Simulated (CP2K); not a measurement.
# GaNH3 (SMILES [NH2][GaH]): UPBE/DZVP-MOLOPT-SR-GTH (core potential)

What is the vertical ionisation energy of GaNH3 at UPBE/DZVP-MOLOPT-SR-GTH (core potential)? 

The calculation is run with CP2K 2026.2.

1 further run of the same task is left out (set aside as unsound or not needed). Runs told in other sessions of the task aren't counted.

## 1. The structure to begin with

GaNH3: 5 atoms, total charge 0, spin state doublet. SMILES: `[NH2][GaH]`. Geometry: relaxed at PBE0-D4/def2-TZVP. This is one conformer, not always the lowest.

Bond lengths: N1–Ga2 1.825 Å, N1–H3 1.008 Å, N1–H4 1.006 Å, Ga2–H5 1.594 Å. Angles: N1–Ga2–H5 116.9°, Ga2–N1–H3 123.8°, Ga2–N1–H4 124.3°, H3–N1–H4 111.9°.

## 2. The energy at UPBE/DZVP-MOLOPT-SR-GTH (core potential)

File molecule.xyz:

```xyz
5

N     -0.211900    -0.684000     0.064700
Ga     0.815500     0.782900     0.417000
H     -0.946800    -0.701300    -0.625100
H     -0.115200    -1.569300     0.532000
H      0.508200     2.097900    -0.430100
```

File run.inp:

```
&GLOBAL
    PROJECT run
    RUN_TYPE ENERGY
    PRINT_LEVEL MEDIUM
&END GLOBAL

&FORCE_EVAL
    METHOD Quickstep
    &DFT
        BASIS_SET_FILE_NAME BASIS_MOLOPT
        POTENTIAL_FILE_NAME GTH_POTENTIALS
        CHARGE 0
        MULTIPLICITY 2
        UNRESTRICTED_KOHN_SHAM T
        &QS
            METHOD GPW
            EPS_DEFAULT 1.0E-10
        &END QS
        &MGRID
            CUTOFF 400
            REL_CUTOFF 50
            NGRIDS 4
        &END MGRID
        &POISSON
            PERIODIC NONE
            POISSON_SOLVER MULTIPOLE
        &END POISSON
        &SCF
            SCF_GUESS ATOMIC
            EPS_SCF 1.0E-05
            MAX_SCF 40
            &OT ON
                MINIMIZER DIIS
                PRECONDITIONER FULL_ALL
            &END OT
            &OUTER_SCF
                EPS_SCF 1.0E-05
                MAX_SCF 2
            &END OUTER_SCF
        &END SCF
        &XC
            &XC_FUNCTIONAL PBE
            &END XC_FUNCTIONAL
        &END XC
        &PRINT
            &MOMENTS
                PERIODIC F
                REFERENCE COM
                MAX_MOMENT 1
            &END MOMENTS
            &MO_CUBES
                NLUMO 2
                NHOMO -1
                WRITE_CUBE F
            &END MO_CUBES
            &HIRSHFELD OFF
            &END HIRSHFELD
        &END PRINT
    &END DFT
    &SUBSYS
        &CELL
            ABC [angstrom] 8.8 10.7 8.2
            PERIODIC NONE
        &END CELL
        &TOPOLOGY
            COORD_FILE_NAME molecule.xyz
            COORD_FILE_FORMAT XYZ
            &CENTER_COORDINATES
            &END CENTER_COORDINATES
        &END TOPOLOGY
        &KIND N
            BASIS_SET DZVP-MOLOPT-SR-GTH-q5
            POTENTIAL GTH-PBE-q5
        &END KIND
        &KIND Ga
            BASIS_SET DZVP-MOLOPT-SR-GTH-q13
            POTENTIAL GTH-PBE-q13
        &END KIND
        &KIND H
            BASIS_SET DZVP-MOLOPT-SR-GTH-q1
            POTENTIAL GTH-PBE-q1
        &END KIND
    &END SUBSYS
&END FORCE_EVAL
```

On the command line:

```console
$ OMP_NUM_THREADS=1 cp2k.psmp -i run.inp > run.out 2>&1
```

Output:

```text
CP2K| version string:                                       CP2K version 2026.2
[...]
 GLOBAL| Method name                                                        CP2K
[...]
 GLOBAL| Run type                                                         ENERGY
[...]
 DFT| Spin unrestricted (spin-polarized) Kohn-Sham calculation               UKS
 DFT| Multiplicity                                                             2
[...]
 DFT| Charge                                                                   0
[...]
 FUNCTIONAL| PBE:
 QS| Method:                                                                 GPW
[...]
 QS| Density cutoff [a.u.]:                                                200.0
[...]
 QS| Relative density cutoff [a.u.]:                                        25.0
[...]
                             - Atoms:                                          5
[...]
                             - Spherical basis functions:                     53
[...]
 Number of electrons:                                                         11
[...]
     1 OT DIIS     0.15E+00    1.2     0.18908748       -82.4663072568 -8.25E+01
[...]
    26 OT DIIS     0.15E+00    1.3     0.00000656       -86.2395136269 -9.78E-08
  *** SCF run converged in    26 steps ***
[...]
  Overlap energy of the core charge distribution:               0.00000029830168
  Self energy of the core charge distribution:               -126.37595869550746
  Core Hamiltonian energy:                                     38.06685683842547
  Hartree energy:                                              15.81746610172643
  Exchange-correlation energy:                                -13.74787816981579
  Total energy:                                               -86.23951362686968
[...]
                     Mulliken Population Analysis
 #  Atom  Element  Kind  Atomic population (alpha,beta) Net charge  Spin moment
       1     N        1         2.632920     2.619142    -0.252062     0.013778
       2     Ga       2         6.934845     6.107136    -0.041981     0.827708
       3     H        3         0.460014     0.443333     0.096653     0.016680
       4     H        3         0.449746     0.453828     0.096426    -0.004082
       5     H        3         0.522475     0.376561     0.100964     0.145915
 # Total charge and spin       11.000000    10.000000    -0.000000     1.000000
[...]
  Dipole moment [Debye]
    X= -0.4719157E+00 Y= -0.6956773E+00 Z= -0.1527143E+00  Total=      0.8543963
[...]
 HOMO - LUMO gap [eV] :    2.843705
 ENERGY| Total FORCE_EVAL ( QS ) energy [hartree]            -86.239513626869680
[...]
```

It took 36 s on 1 thread of Arm Neoverse V2, shared host; peak memory 0.8 GiB.

## 3. The singlet cation

File job.inp:

```
&global
  project_name job
  run_type ENERGY
  print_level MEDIUM
&end global

&force_eval
  method QS
  &dft
    basis_set_file_name BASIS_MOLOPT
    potential_file_name GTH_POTENTIALS
    charge 1
    multiplicity 1
    ! Quickstep
    &qs
      method GPW
      eps_default 1.0E-10
    &end qs
    ! real-space grids
    &mgrid
      cutoff 400
      rel_cutoff 50
      ngrids 4
    &end mgrid
    ! no periodic images
    &poisson
      periodic NONE
      poisson_solver MULTIPOLE
    &end poisson
    ! self-consistent field
    &scf
      scf_guess ATOMIC
      eps_scf 1.0E-06
      max_scf 80
      added_mos 10
      &diagonalization
        algorithm STANDARD
      &end diagonalization
      &mixing
        method BROYDEN_MIXING
        alpha 0.2
        nbuffer 4
      &end mixing
    &end scf
    &xc
      &xc_functional PBE
      &end xc_functional
    &end xc
    ! extra output
    &print
      &moments
        periodic F
        reference COM
        max_moment 1
      &end moments
      &mo ON
        energies T
        occupation_numbers T
        ndigits 6
        &each
          qs_scf 0
        &end each
        add_last NUMERIC
      &end mo
      &hirshfeld OFF
      &end hirshfeld
    &end print
  &end dft
  ! atoms, cell and kinds
  &subsys
    &cell
      abc [angstrom] 8.8 10.7 8.2
      periodic NONE
    &end cell
    &coord
      UNIT bohr
      N     -0.4004330    -1.2925727     0.1222653
      Ga     1.5410717     1.4794666     0.7880158
      H     -1.7891927    -1.3252649    -1.1812678
      H     -0.2176964    -2.9655472     1.0053343
      H      0.9603588     3.9644564    -0.8127712
    &end coord
    &topology
      &center_coordinates
      &end center_coordinates
    &end topology
    &kind N
      basis_set DZVP-MOLOPT-SR-GTH-q5
      potential GTH-PBE-q5
    &end kind
    &kind Ga
      basis_set DZVP-MOLOPT-SR-GTH-q13
      potential GTH-PBE-q13
    &end kind
    &kind H
      basis_set DZVP-MOLOPT-SR-GTH-q1
      potential GTH-PBE-q1
    &end kind
  &end subsys
&end force_eval
```

On the command line:

```console
$ OMP_NUM_THREADS=1 cp2k.psmp job.inp > job.out
```

Output:

```text
CP2K| version string:                                       CP2K version 2026.2
[...]
 GLOBAL| Method name                                                        CP2K
[...]
 GLOBAL| Run type                                                         ENERGY
[...]
 DFT| Spin restricted Kohn-Sham (RKS) calculation                            RKS
 DFT| Multiplicity                                                             1
[...]
 DFT| Charge                                                                   1
[...]
 FUNCTIONAL| PBE:
 QS| Method:                                                                 GPW
[...]
 QS| Density cutoff [a.u.]:                                                200.0
[...]
 QS| Relative density cutoff [a.u.]:                                        25.0
[...]
                             - Atoms:                                          5
[...]
                             - Spherical basis functions:                     53
[...]
 Number of electrons:                                                         20
[...]
     1 NoMix/Diag. 0.20E+00    0.7     0.87266381       -85.0497243556 -8.50E+01
[...]
    26 Broy./Diag. 0.20E+00    0.9     0.00000046       -85.9495420043 -1.93E-06
  *** SCF run converged in    26 steps ***
[...]
  Overlap energy of the core charge distribution:               0.00000029830181
  Self energy of the core charge distribution:               -126.37595869550746
  Core Hamiltonian energy:                                     37.76662270759716
  Hartree energy:                                              16.12903795015094
  Exchange-correlation energy:                                -13.46924426486499
  Total energy:                                               -85.94954200432254
[...]
                     Mulliken Population Analysis
 #  Atom  Element  Kind  Atomic population                           Net charge
       1     N        1          5.149285                             -0.149285
       2     Ga       2         12.316925                              0.683075
       3     H        3          0.849704                              0.150296
       4     H        3          0.861773                              0.138227
       5     H        3          0.822314                              0.177686
 # Total charge                             20.000000                  1.000000
[...]
  Dipole moment [Debye]
    X=  0.4693999E+00 Y= -0.2633900E-01 Z=  0.4539677E+00  Total=      0.6535416
 ENERGY| Total FORCE_EVAL ( QS ) energy [hartree]            -85.949542004322538
[...]
```

Wall time 23 s (1 thread of Arm Neoverse V2, shared host); peak memory 0.92 GiB.

## 4. Outcome

At UPBE/DZVP-MOLOPT-SR-GTH (core potential):

| quantity | value |
| --- | --- |
| doublet GaNH3: total energy | -86.23951 Eh |
| doublet GaNH3: dipole moment | 0.85 D |
| doublet GaNH3: HOMO energy (highest over α and β) | -4.50 eV |
| doublet GaNH3: LUMO energy (lowest over α and β) | -3.12 eV |
| doublet GaNH3: ⟨S²⟩ | 0.753 |
| singlet cation: total energy | -85.94954 Eh |
| singlet cation: HOMO energy | -12.31 eV |
| singlet cation: LUMO energy | -11.20 eV |
| singlet cation: HOMO–LUMO gap | 1.12 eV |
| vertical ionisation energy (to the singlet cation) | 7.891 eV |

**Reading.** Removing an electron at fixed nuclei costs 7.89 eV (182 kcal/mol). Only the singlet of the ionised species was computed; a triplet could lie lower.
